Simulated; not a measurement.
# RbO3: a trial structure relaxed, part 2 of 3

Aim: relax RbO3 from this start, BiF3 (D0_3) type (Fm-3m, No. 225), and see where it ends.

DFT PBE, scalar-relativistic, plane waves, PAW. Earlier steps stand in the parts before.

### 3 Full relaxation

input.yaml reads:

```yaml
crystal:
  lattice:
    - [0.0, 3.4527523859, 3.4527523859]
    - [3.4527523859, 0.0, 3.4527523859]
    - [3.4527523859, 3.4527523859, 0.0]
  atoms:
    - { symbol: Rb, position: [0.0, 0.0, 0.0] }
    - { symbol: O, position: [0.5, 0.5, 0.5], spin: 1.91 }
    - { symbol: O, position: [0.25, 0.25, 0.25], spin: 1.78 }
    - { symbol: O, position: [0.75, 0.75, 0.75], spin: 1.78 }
basis:
  ecutwfc: 420
kpoints:
  mp_grid: { grid: [12, 12, 12] }
hamiltonian:
  xc: pbe
scf:
  occupations: { method: gaussian, width: 0.1 }
output:
  forces: true
  stress: true
  eigenvalues: true
  populations: true
  write_density: true
  write_potential: true
  elf: true
  volumetric_format: npy
magnetization:
  spin_polarized: true
relax:
  adjacent_minimum: "off"
  f_tol: 0.01
  max_steps: 80
  cell: { stress_tol: 0.05 }
```

Run with:

```console
dft run input.yaml --threads 1 --pin off --max-ram 2560MiB --backend cpu --events-out ev --progress --plain --runs-dir out
```

Standard output:

```text
Warning: RAYON_NUM_THREADS=1 ignored (pool sized by the plan → 1); use --threads N
Engine: dft, aarch64-unknown-linux-gnu
Pseudopotentials: kind: paw
Pseudopotential: Rb, paw, valence charge 9, recommended cutoff 420 eV (normal), Rb.paw
Pseudopotential: O, paw, valence charge 6, recommended cutoff 420 eV (normal), O.paw
Functional definition: PBE
  parameter kappa = 0.804
  parameter beta = 0.06672455060314922
  exchange = pbe_x(kappa = kappa, mu = beta*pi^2/3)
  correlation = pbe_c(beta = beta)
Crystal: 4 atoms, lattice volume = 82.324 Å³
Basis set: ecut = 420 eV, 1639 PW (Γ), exchange–correlation on 72×72×72 points (8 copies of the dense FFT grid, shifted against one another)
Bands: 21, of which v1, the nominal top of the filled ones, is band 14 counted from 1 (13 counted from 0)
Symmetry: 48 space group operations
Space group: Fm-3m (ITA 225), of the structure as read, at distance tolerance 4.4e-5 Å
Magnetic group: BNS 225.116 (UNI 1618), of the structure as read, at distance tolerance 4.4e-5 Å
k-points: 72 of 1728
Non-local potential: Rb, projectors of the file, l = 0: 3, l = 1: 2, l = 2: 2
Non-local potential: O, projectors of the file, l = 0: 2, l = 1: 2, l = 2: 1
PAW form: soft (Blöchl's): semilocal exchange-correlation on the pseudo side does not see the compensation charge
PAW one-centre angular grid: Rb, 110 points (default); XC on 64 Gauss nodes
PAW one-centre angular grid: O, 110 points (default); XC on 64 Gauss nodes
Initial density: superposition of atomic densities (chi_scale 0.1, normalization cell, long waves kept (reshape's long-wave potential 0.00 eV rms))
Starting moments: Σ|m| = 5.47 μB on 3 of 4 sites
Initial wavefunctions: pseudopotential atomic-orbital guess
Functional: x = pbe(κ = 0.804, μ = 0.2195149727645171), c = pbe(β = 0.06672455060314922)
SCF iter   1: F=—  HF=-4961.361279 eV  |F-HF|=—  |Δ(HF+E_count)|=         —  Δρ=6.02e-2 (↑3.49e-2 ↓6.02e-2)  dr2=9.40e0  dr2_m=4.55e-1  M=5.000 μB ∫|m|=5.065 μB  β_m=0.30  ethr=3.10e-3  ⟨swp⟩=8.0  Hψ=16812  notcnv=0
preconditioner: auto → Kerker (q_TF=auto, 2.266 Å⁻¹)  [metal: Δε(μ)=0.006 eV  Ē_g=13.101 eV  σ=0.100 eV  W_gap=0.03  n_scr=14 (ndim 8)  ℏωp=20.5 eV  f_vac=0.000  D(μ)=3.81/eV (n_scr^D=26)]
spin=Collinear: Kerker preconditioning applied to the charge; magnetization (m = ρ↑ − ρ↓) channel mixes plain (no charge-response kernel on spin).
SCF iter   2: F=—  HF=-4960.073573 eV  |F-HF|=—  |Δ(HF+E_count)|=    1.29e0  Δρ=4.05e-2 (↑2.18e-2 ↓4.05e-2)  dr2=3.89e0  dr2_m=1.76e-1  M=5.000 μB ∫|m|=5.056 μB  β_m=0.30  ethr=3.10e-3  ⟨swp⟩=2.9  Hψ=7238  notcnv=0  defer=226
SCF iter   3: F=—  HF=-4959.626286 eV  |F-HF|=—  |Δ(HF+E_count)|=   4.47e-1  Δρ=3.23e-2 (↑1.36e-2 ↓3.23e-2)  dr2=2.91e0  dr2_m=1.56e-1  M=5.000 μB ∫|m|=5.055 μB  β_m=0.30  ethr=3.10e-3  ⟨swp⟩=2.8  Hψ=5181  notcnv=0  defer=226
SCF iter   4: F=—  HF=-4958.971830 eV  |F-HF|=—  |Δ(HF+E_count)|=   6.54e-1  Δρ=2.08e-2 (↑1.33e-2 ↓2.08e-2)  dr2=7.15e-1  dr2_m=9.81e-2  M=5.000 μB ∫|m|=5.048 μB  β_m=0.30  ethr=3.10e-3  ⟨swp⟩=3.8  Hψ=6800  notcnv=0  defer=246
SCF iter   5: F=—  HF=-4958.965182 eV  |F-HF|=—  |Δ(HF+E_count)|=   6.65e-3  Δρ=4.24e-2 (↑1.02e-2 ↓4.24e-2)  dr2=3.01e0  dr2_m=2.21e-1  M=5.000 μB ∫|m|=5.043 μB  β_m=0.30  ethr=2.65e-3  ⟨swp⟩=3.0  Hψ=6149  notcnv=0  defer=252
SCF iter   6: F=—  HF=-4958.765379 eV  |F-HF|=—  |Δ(HF+E_count)|=   2.00e-1  Δρ=9.53e-3 (↑6.74e-3 ↓9.53e-3)  dr2=3.69e-2  dr2_m=4.08e-2  M=5.000 μB ∫|m|=5.044 μB  β_m=0.30  ethr=2.65e-3  ⟨swp⟩=2.0  Hψ=4473  notcnv=0  defer=255
SCF iter   7: F=—  HF=-4958.831019 eV  |F-HF|=—  |Δ(HF+E_count)|=   6.56e-2  Δρ=3.35e-2 (↑3.92e-3 ↓3.35e-2)  dr2=1.21e0  dr2_m=2.40e-1  M=5.000 μB ∫|m|=5.051 μB  β_m=0.30  ethr=1.37e-4  ⟨swp⟩=2.3  Hψ=5154  notcnv=0  defer=255
SCF iter   8: F=—  HF=-4958.789991 eV  |F-HF|=—  |Δ(HF+E_count)|=   4.10e-2  Δρ=3.78e-3 (↑2.26e-3 ↓3.78e-3)  dr2=1.26e-2  dr2_m=3.85e-3  M=5.000 μB ∫|m|=5.045 μB  β_m=1.00  ethr=1.37e-4  ⟨swp⟩=2.1  Hψ=5710  notcnv=0  defer=246
SCF iter   9: F=—  HF=-4958.790823 eV  |F-HF|=—  |Δ(HF+E_count)|=   8.31e-4  Δρ=6.51e-3 (↑1.18e-3 ↓6.51e-3)  dr2=4.69e-2  dr2_m=1.02e-2  M=5.000 μB ∫|m|=5.049 μB  β_m=0.30  ethr=4.66e-5  ⟨swp⟩=1.8  Hψ=4821  notcnv=0  defer=238
SCF iter  10: F=—  HF=-4958.790302 eV  |F-HF|=—  |Δ(HF+E_count)|=   5.21e-4  Δρ=7.24e-4 (↑6.66e-4 ↓7.24e-4)  dr2=4.61e-4  dr2_m=2.75e-4  M=5.000 μB ∫|m|=5.048 μB  β_m=0.30  ethr=4.66e-5  ⟨swp⟩=1.0  Hψ=2816  notcnv=0  defer=238
SCF iter  11: F=—  HF=-4958.790469 eV  |F-HF|=—  |Δ(HF+E_count)|=   1.67e-4  Δρ=4.55e-4 (↑4.28e-4 ↓4.55e-4)  dr2=9.46e-5  dr2_m=1.28e-4  M=5.000 μB ∫|m|=5.049 μB  β_m=1.00  ethr=1.71e-6  ⟨swp⟩=1.2  Hψ=2964  notcnv=0  defer=238
SCF iter  12: F=—  HF=-4958.790568 eV  |F-HF|=—  |Δ(HF+E_count)|=   9.96e-5  Δρ=1.17e-3 (↑6.29e-5 ↓1.17e-3)  dr2=1.73e-3  dr2_m=2.61e-4  M=5.000 μB ∫|m|=5.049 μB  β_m=0.30  ethr=3.50e-7  ⟨swp⟩=2.0  Hψ=4546  notcnv=0  defer=238
SCF iter  13: F=—  HF=-4958.790590 eV  |F-HF|=—  |Δ(HF+E_count)|=   2.22e-5  Δρ=1.46e-4 (↑1.02e-4 ↓1.46e-4)  dr2=6.60e-6  dr2_m=1.10e-5  M=5.000 μB ∫|m|=5.049 μB  β_m=0.30  ethr=3.50e-7  ⟨swp⟩=2.0  Hψ=4069  notcnv=0  defer=238
SCF iter  14: F=—  HF=-4958.790655 eV  |F-HF|=—  |Δ(HF+E_count)|=   6.44e-5  Δρ=1.49e-4 (↑8.24e-5 ↓1.49e-4)  dr2=1.50e-5  dr2_m=8.76e-6  M=5.000 μB ∫|m|=5.049 μB  β_m=0.30  ethr=2.44e-8  ⟨swp⟩=2.4  Hψ=3871  notcnv=0  defer=238
Mixer restart at iter 14: flushing history
spin-set hold released at iteration 14 (site moments contracting): the magnetisation degrees of freedom join the quasi-Newton model from the next iteration; the mixer history was flushed
SCF iter  15: F=—  HF=-4958.790677 eV  |F-HF|=—  |Δ(HF+E_count)|=   2.18e-5  Δρ=9.83e-5 (↑7.08e-5 ↓9.83e-5)  dr2=1.47e-5  dr2_m=2.74e-6  M=5.000 μB ∫|m|=5.049 μB  β_m=0.42  ethr=2.44e-8  ⟨swp⟩=2.0  Hψ=3343  notcnv=0  defer=238
SCF iter  16: F=—  HF=-4958.790693 eV  |F-HF|=—  |Δ(HF+E_count)|=   1.68e-5  Δρ=2.78e-4 (↑4.43e-5 ↓2.78e-4)  dr2=9.27e-5  dr2_m=1.59e-5  M=5.000 μB ∫|m|=5.050 μB  β_m=0.16  ethr=2.44e-8  ⟨swp⟩=2.0  Hψ=3739  notcnv=0  defer=238  recentre
SCF iter  17: F=—  HF=-4958.790689 eV  |F-HF|=—  |Δ(HF+E_count)|=   3.97e-6  Δρ=4.63e-5 (↑4.63e-5 ↓3.82e-5)  dr2=2.11e-7  dr2_m=1.29e-6  M=5.000 μB ∫|m|=5.049 μB  β_m=0.55  ethr=2.44e-8  ⟨swp⟩=1.9  Hψ=3655  notcnv=0  defer=238
iter 18 did not close the SCF: its close was put off until two iterations running show no level that it waits for move by more than its bar (scf_convergence_deferred on its scf_iter line)
SCF iter  18: F=-4958.790698 eV  HF=-4958.790698 eV  |F-HF|=1.39e-8  |Δ(HF+E_count)|=   8.27e-6  Δρ=3.25e-6 (↑3.11e-6 ↓3.25e-6)  dr2=4.16e-8  dr2_m=3.42e-9  M=5.000 μB ∫|m|=5.050 μB  β_m=0.78  ethr=3.70e-10  ⟨swp⟩=16.5  Hψ=23620  notcnv=0
iter 19 did not close the SCF: its close was put off until two iterations running show no level that it waits for move by more than its bar (scf_convergence_deferred on its scf_iter line)
SCF iter  19: F=-4958.790698 eV  HF=-4958.790698 eV  |F-HF|=1.68e-8  |Δ(HF+E_count)|=   1.08e-8  Δρ=5.32e-6 (↑1.00e-6 ↓5.32e-6)  dr2=2.44e-8  dr2_m=6.64e-9  M=5.000 μB ∫|m|=5.050 μB  β_m=0.89  ethr=1.54e-10  ⟨swp⟩=5.6  Hψ=15300  notcnv=0
SCF iter  20: F=-4958.790698 eV  HF=-4958.790698 eV  |F-HF|=8.89e-9  |Δ(HF+E_count)|=   1.67e-9  Δρ=3.25e-6 (↑3.14e-7 ↓3.25e-6)  dr2=1.11e-8  dr2_m=2.09e-9  M=5.000 μB ∫|m|=5.050 μB  ethr=9.03e-11  ⟨swp⟩=5.5  Hψ=13532  notcnv=0
SCF 1 converged in 20 iterations: F = -4958.790698 eV  dr2 = 1.11e-8
relax step   1: F+E_penalty+E_count = -4958.79069763 eV  Δ(F+E_penalty+E_count) = +0.000e0 eV  max|allowed force component| = 4.048e-18 eV/Å  Δτ_max = 0.0000 Å  P = -3.260 GPa  Ω = 82.324 Å³  (20 SCF iters, dr2 threshold 1.00e-7 eV, accepted)
[... 18 lines left out ...]
relax step   2: F+E_penalty+E_count = -4958.96812724 eV  Δ(F+E_penalty+E_count) = -1.774e-1 eV  max|allowed force component| = 5.493e-17 eV/Å  Δτ_max = 0.0000 Å  P = -0.657 GPa  Ω = 71.330 Å³  energy of the carried Pulay correction = +3.301e-2 eV  (9 SCF iters, dr2 threshold 4.00e-7 eV, accepted)
[... 16 lines left out ...]
relax step   3: F+E_penalty+E_count = -4958.97928311 eV  Δ(F+E_penalty+E_count) = -1.116e-2 eV  max|allowed force component| = 5.435e-17 eV/Å  Δτ_max = 0.0000 Å  P = +0.190 GPa  Ω = 69.007 Å³  energy of the carried Pulay correction = +4.060e-2 eV  (9 SCF iters, dr2 threshold 4.00e-7 eV, accepted)
[... 12 lines left out ...]
relax step   4: F+E_penalty+E_count = -4958.97799287 eV  Δ(F+E_penalty+E_count) = +1.290e-3 eV  max|allowed force component| = 7.286e-17 eV/Å  Δτ_max = 0.0000 Å  P = +0.004 GPa  Ω = 69.484 Å³  energy of the carried Pulay correction = +3.902e-2 eV  (7 SCF iters, dr2 threshold 9.06e-8 eV, accepted)
[... 16 lines left out ...]
relax step   5: F+E_penalty+E_count = -4958.96205324 eV  Δ(F+E_penalty+E_count) = +1.594e-2 eV  max|allowed force component| = 6.418e-17 eV/Å  Δτ_max = 0.0000 Å  P = -0.478 GPa  Ω = 69.484 Å³  stress off target by 4.78e-1 GPa  SCF on the basis re-selected at this cell (its energy is not comparable with the rows above)  (10 SCF iters)
[... 12 lines left out ...]
relax step   6: F+E_penalty+E_count = -4958.96758735 eV  Δ(F+E_penalty+E_count) = -5.534e-3 eV  max|allowed force component| = 7.864e-17 eV/Å  Δτ_max = 0.0000 Å  P = +0.046 GPa  Ω = 68.297 Å³  energy of the carried Pulay correction = +3.912e-3 eV  (6 SCF iters, dr2 threshold 4.00e-7 eV, accepted)
[... 11 lines left out ...]
relax step   7: F+E_penalty+E_count = -4958.96373224 eV  Δ(F+E_penalty+E_count) = +3.855e-3 eV  max|allowed force component| = 6.997e-17 eV/Å  Δτ_max = 0.0000 Å  P = -0.021 GPa  Ω = 68.297 Å³  stress off target by 2.11e-2 GPa  SCF on the basis re-selected at this cell (its energy is not comparable with the rows above)  (7 SCF iters)
basis re-selected at this cell: Δ(F+E_penalty+E_count) = +3.855e-3 eV, ΔP = -0.067 GPa vs the last step (what re-selecting the basis moved, of the pressure what is left beyond the Pulay correction that the steps carried, after the strain that the cell walked since its last selection, with what the two solves' SCF thresholds leave and, on support functions, any second-order correction that the steps lacked; it is no measure of the basis error at this ecutwfc). This SCF's stress stands 2.11e-2 GPa from its target on what of the cell is left free (relax.cell.stress_tol is 5.00e-2 GPa) and its largest allowed force component is 7.00e-17 eV/Å (relax.f_tol is 1.00e-2 eV/Å): within both
SCF converged after 7 iterations
Magnetization: 5.0000 μB (16.0000 up, 11.0000 down)
Absolute magnetization: 5.0356 μB (∫|ρ↑−ρ↓|, with the PAW one-centre terms)
Spin contamination: 0.0260 ħ² per cell (⟨S²⟩ above its minimum at these occupations)
Per-site moments (μB) at R_I (Å): [(0.030066394023638185, 1.158983976687171), (1.719691312541178, 1.1589839766871717), (1.6021930620281912, 1.158983976687172), (1.6021930620281917, 1.158983976687171)]
Free energy (F): -4958.963732 eV
Harris-Foulkes:  -4958.963732 eV  (|F-HF|=9.09e-13)
Internal energy: -4958.946246 eV  (E = F + TS)
E sigma→0 (E₀):  -4958.954989 eV
Entropy (-TS):   -0.017486 eV (-4.371 meV/atom)
Fermi energy:    2.061019 eV
--- Per-component energies (eV) ---
  E_band       = -157.430443
  E_kinetic    = 694.811683
  E_local      = -1461.884912  (includes V_loc(G=0)·N_el)
  E_nonlocal   = 322.667914
  E_hartree    = 418.037885
  E_xc         = -344.133834
  E_vxc        = -408.539174  (∫ρ·V_xc dr)
  E_paw        = -3088.943088  (= ΣΔE_a)
  E_vpaw       = -140.568411  (= ΣTr[D̂ρ^β])
  E_aug_tail   = 0.006686  (compensation charges beyond the density's cutoff)
  E_ewald      = -1499.508581
  E_smearing   = -0.017486  (= −TS)
  E_closure    = 0.000000  (closes the sum)
  Σ components = -4958.963732   (vs F -4958.963732, Δ=0.00e0)
--- Forces (eV/Å), atoms counted from 1 ---
  atom   1  Rb     0.00000000     0.00000000     0.00000000
  atom   2  O      0.00000000    -0.00000000     0.00000000
  atom   3  O      0.00000000     0.00000000     0.00000000
  atom   4  O     -0.00000000    -0.00000000    -0.00000000
  max |Σ_I F_I| component: 2.78e-17 eV/Å
--- Stress (GPa, compression-positive) ---
       -0.021089      -0.000000      -0.000000
       -0.000000      -0.021089      -0.000000
       -0.000000      -0.000000      -0.021089
  P = ⅓ Tr σ = -0.0211 GPa (-0.211 kbar)
--- Band table (eV; the first three rows and the last of 144) ---
  k-point 0 ↑: bands = ["-21.3637", "-15.8654", "-15.1922", "-14.9211", "-5.4605", "-5.4605", "-5.4605", "-0.9276", "-0.9276", "-0.9276", "-0.8545", "-0.8545", "-0.8545", "0.5024", "0.5024", "0.5024", "9.8209", "11.9340", "11.9340", "13.7045", "13.7045"]
  k-point 1 ↑: bands = ["-21.3597", "-15.8587", "-15.1987", "-14.9334", "-5.4673", "-5.4673", "-5.4663", "-1.0598", "-0.9980", "-0.9980", "-0.7679", "-0.7679", "-0.6210", "0.4132", "0.4948", "0.4948", "9.9556", "11.9996", "11.9996", "13.6515", "13.7228"]
  k-point 2 ↑: bands = ["-21.3488", "-15.8380", "-15.2182", "-14.9681", "-5.4857", "-5.4857", "-5.4779", "-1.0998", "-1.0859", "-1.0859", "-0.6336", "-0.6336", "-0.3283", "0.1920", "0.4708", "0.4708", "10.3309", "12.1817", "12.1817", "13.5246", "13.7801"]
  k-point 71 ↓: bands = ["-21.2563", "-12.7795", "-12.7795", "-12.5083", "-5.5670", "-5.4122", "-5.4122", "0.5385", "1.5674", "1.5674", "1.8705", "2.5082", "2.5741", "3.0038", "3.0038", "3.1644", "12.3746", "13.0857", "13.0857", "13.6814", "14.9531"]
--- Relaxed structure (5 steps of the walk, 5 accepted, 2 SCFs on fresh bases) ---
  F+E_penalty+E_count = -4958.96373224 eV   max|allowed force component| = 6.997e-17 eV/Å   (the final SCF, on the basis selected at the relaxed cell)
  cell:  # Å, volume = 68.2965 Å³
    - [1.1544184336381021e-35, 3.244313749948129, 3.244313749948129]
    - [3.244313749948129, 4.7132193096849e-34, 3.244313749948129]
    - [3.244313749948129, 3.244313749948129, 6.930502116618141e-34]
  atoms:
    - { symbol: Rb, position: [-7.637005591633889e-35, 4.2379389089095335e-35, 2.0372611207354304e-35] }
    - { symbol: O, position: [0.5, 0.5, 0.5] }
    - { symbol: O, position: [0.25, 0.25, 0.25] }
    - { symbol: O, position: [0.7500000000000001, 0.7500000000000001, 0.7500000000000001] }
--- Löwdin populations: 4 sites ---
  site symbol       q [e]    m [muB]
     0     Rb      8.1851     0.0106
     1      O      6.1893     1.7490
     2      O      6.2833     1.6359
     3      O      6.2833     1.6359
  spilling = 0.002185 (of n_electrons = 27.000000)
```

Run time: 2.3 min. Hardware: 1 thread of Arm Neoverse V1, shared host; peak memory 0.48 GiB.

Step by step:

| step | E - E(step 1) (eV/cell) | largest force component (eV/Å) | pressure (GPa) | volume (Å³) |
| --- | --- | --- | --- | --- |
| 1 | 0.0000 | 0.0000 | -3.26 | 82.32 |
| 2 | -0.1774 | 0.0000 | -0.66 | 71.33 |
| 3 | -0.1886 | 0.0000 | 0.19 | 69.01 |
| 4 | -0.1873 | 0.0000 | 0.00 | 69.48 |
| 5 | -0.1714 | 0.0000 | -0.48 | 69.48 |
| 6 | -0.1769 | 0.0000 | 0.05 | 68.30 |
| 7 | -0.1730 | 0.0000 | -0.02 | 68.30 |

Step 1 is the start. Steps 5, 7 each repeat the geometry before them on a plane-wave basis chosen anew, so the energy can jump there without any move. The walk judges its steps with a correction for the finite basis (Pulay term) that this column leaves out, so accepted steps can climb here and lower ones be refused.

Lengths and angles in the start's conventional setting:

|  | before | after | change |
| --- | --- | --- | --- |
| a (Å) | 6.906 | 6.489 | -6.0 % |
| b (Å) | 6.906 | 6.489 | -6.0 % |
| c (Å) | 6.906 | 6.489 | -6.0 % |
| volume (Å³/atom) | 20.58 | 17.07 | -17.0 % |
| shortest distance (Å) | 2.990 | 2.810 | -6.0 % |
| space group (0.01 Å) | Fm-3m | Fm-3m | same |

Forces and stress were held to the start's 48 operations: a distortion of lower symmetry was not tested.

Per atom:

```csv
atom,moment in the atom's sphere (μB),Löwdin electrons
Rb1,0.03,8.19
O2,1.72,6.19
O3,1.60,6.28
O4,1.60,6.28
```

The maps below are laid out on this run's own conventional cell (a, b, c = 6.489, 6.489, 6.489 Å).

Density in a lattice plane of the grid's cell (edges 6.49 and 6.49 Å, at 0.000 of the third edge), which holds Rb and O.

Values in e/Å³, 12 rows by 12 columns:
```
2.00 1.37 0.26 0.04 0.10 0.81 2.51 0.81 0.10 0.04 0.25 1.37
0.46 0.26 0.07 0.03 0.04 0.10 0.17 0.10 0.04 0.03 0.07 0.25
0.05 0.04 0.03 0.04 0.03 0.04 0.05 0.04 0.03 0.04 0.03 0.04
0.17 0.10 0.04 0.03 0.07 0.26 0.46 0.25 0.07 0.03 0.04 0.10
2.51 0.81 0.10 0.04 0.26 1.37 2.00 1.37 0.25 0.04 0.10 0.81
7.32 2.51 0.17 0.05 0.46 2.00 0.86 2.00 0.46 0.05 0.17 2.51
2.51 0.81 0.10 0.04 0.25 1.37 2.00 1.37 0.26 0.04 0.10 0.81
0.17 0.10 0.04 0.03 0.07 0.25 0.46 0.26 0.07 0.03 0.04 0.10
0.05 0.04 0.03 0.04 0.03 0.04 0.05 0.04 0.03 0.04 0.03 0.04
0.46 0.25 0.07 0.03 0.04 0.10 0.17 0.10 0.04 0.03 0.07 0.26
2.00 1.37 0.25 0.04 0.10 0.81 2.51 0.81 0.10 0.04 0.26 1.37
0.86 2.00 0.46 0.05 0.17 2.51 7.32 2.51 0.17 0.05 0.46 2.00
```
Columns run along the first of these edges and rows up along the second, over one cell in 12 and 12 even steps from the bottom left corner. Atoms in the plane (fractional): Rb at (0.00, 0.00), Rb at (0.50, 0.50), O at (0.00, 0.50), O at (0.50, 1.00).

ELF in the same plane.

Ten even steps from ' ' (0.00) to '@' (0.88):
```
==**@@@@##::    --%%@@%%##%%@@%%--    ::##@@@@**
@@@@@@@@++..    ..++%%@@@@@@%%++..    ..++@@@@@@
@@@@%%==..        ..==******==..        ..==##@@
====::                ......                ::==
                                                
....                ::======::                ..
****==..        ..==%%@@@@@@##==..        ..==**
@@@@%%++..    ..++@@@@@@@@@@@@@@++..    ..++%%@@
##%%@@%%--    ::##@@@@**==**@@@@##::    --%%@@%%
--**@@%%==    --%%@@%%::  ::%%@@%%--    ==%%@@**
##%%@@%%--    ::##@@@@**==**@@@@##::    --%%@@%%
@@@@%%++..    ..++@@@@@@@@@@@@@@++..    ..++%%@@
****==..        ..==##@@@@@@%%==..        ..==**
....                ::======::                ..
                                                
====::                ......                ::==
@@@@##==..        ..==******==..        ..==%%@@
@@@@@@@@++..    ..++%%@@@@@@%%++..    ..++@@@@@@
==**@@@@##::    --%%@@%%##%%@@%%--    ::##@@@@**
  ::%%@@%%--    ==%%@@**--**@@%%==    --%%@@%%::
```
Columns run along the first of these edges and rows up along the second, over one cell in 24 and 20 even steps from the bottom left corner. Atoms in the plane (fractional): Rb at (0.00, 0.00), Rb at (0.50, 0.50), O at (0.00, 0.50), O at (0.50, 1.00).

Both are smooth fields of the valence electrons: close to the nuclei they are not physical.

Spin density (up less down) in a lattice plane of the grid's cell (edges 6.49 and 6.49 Å, at 0.000 of the third edge), which holds Rb and O.

Ten even steps from '0' (0.00 e/Å³) to '9' (2.32 e/Å³):
```
000000000025752000000000
000000000001110000000000
000000000000000000000000
000000000000000000000000
000000000000000000000000
000000000000000000000000
000000000000000000000000
110000000000000000000001
752000000000000000000025
983000000000000000000038
752000000000000000000025
110000000000000000000001
000000000000000000000000
000000000000000000000000
000000000000000000000000
000000000000000000000000
000000000000000000000000
000000000001110000000000
000000000025752000000000
000000000038983000000000
```
Columns run along the first of these edges and rows up along the second, over one cell in 24 and 20 even steps from the bottom left corner. Atoms in the plane (fractional): Rb at (0.00, 0.00), Rb at (0.50, 0.50), O at (0.00, 0.50), O at (0.50, 1.00).

The highest ELF values outside the cores: 0.85 in the shell around O, 0.6 Å from O.

[end of part 2 of 3]
